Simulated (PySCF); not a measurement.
# AcH3N (Ac(NH3)3+): the cost of one run

The runs use PySCF 2.14.0; B3LYP, Ac Stuttgart RSC 1997 with ECP60, N def2-SVP, H def2-SVP; scalar-relativistic core potentials, no spin–orbit coupling.

2 further runs of the same task are left out: 2 for a known fault of the program.

### Step 1. Where the work starts

5 atoms, charge 3, spin multiplicity 1.

Bond lengths: Ac1–N2 2.670 Å, N2–H3 1.020 Å, N2–H4 1.020 Å, N2–H5 1.020 Å. Angles: Ac1–N2–H3 113.0°, Ac1–N2–H4 113.0°, Ac1–N2–H5 113.0°, H3–N2–H4 105.8°, H3–N2–H5 105.8°, H4–N2–H5 105.8°.

As a file:

```
atom    x (Å)    y (Å)   z (Å)
 Ac1   0.0000   0.0000  0.0000
  N2   0.0000   0.0000  2.6700
  H3   0.9392   0.0000  3.0680
  H4  -0.4696   0.8133  3.0680
  H5  -0.4696  -0.8133  3.0680
```

Formal oxidation states: Ac +3.

### Step 2. SCF at the start, singlet

run.py (the lines that set the calculation) reads:

```python
mol = gto.M(atom='''
Ac     0.00000     0.00000     0.00000
N      0.00000     0.00000     2.67000
H      0.93920     0.00000     3.06800
H     -0.46960     0.81330     3.06800
H     -0.46960    -0.81330     3.06800''',
    basis={'Ac': 'Stuttgart RSC 1997', 'N': 'def2-SVP', 'H': 'def2-SVP'},
    ecp={'Ac': 'Stuttgart RSC 1997'},
    charge=3, spin=0)
mf = dft.RKS(mol, xc='B3LYP')
mf.grids.atom_grid = (50, 194)  # f atoms: unpruned, at least (60, 302)
mf = mf.density_fit()  # fitting sets: Ac AutoAux, N def2-universal-JKFIT, H def2-universal-JKFIT
mf.conv_tol = 1e-08; mf.max_cycle = 55
mf.kernel(dm0)  # dm0: free metal ions and neutral atoms
```

Launch:

```bash
$ OMP_NUM_THREADS=2 python run.py
```

Q: Estimate wall time and peak memory on 2 threads of Arm Neoverse V1, shared host.

About 10 s, with a peak of 0.52 GiB.
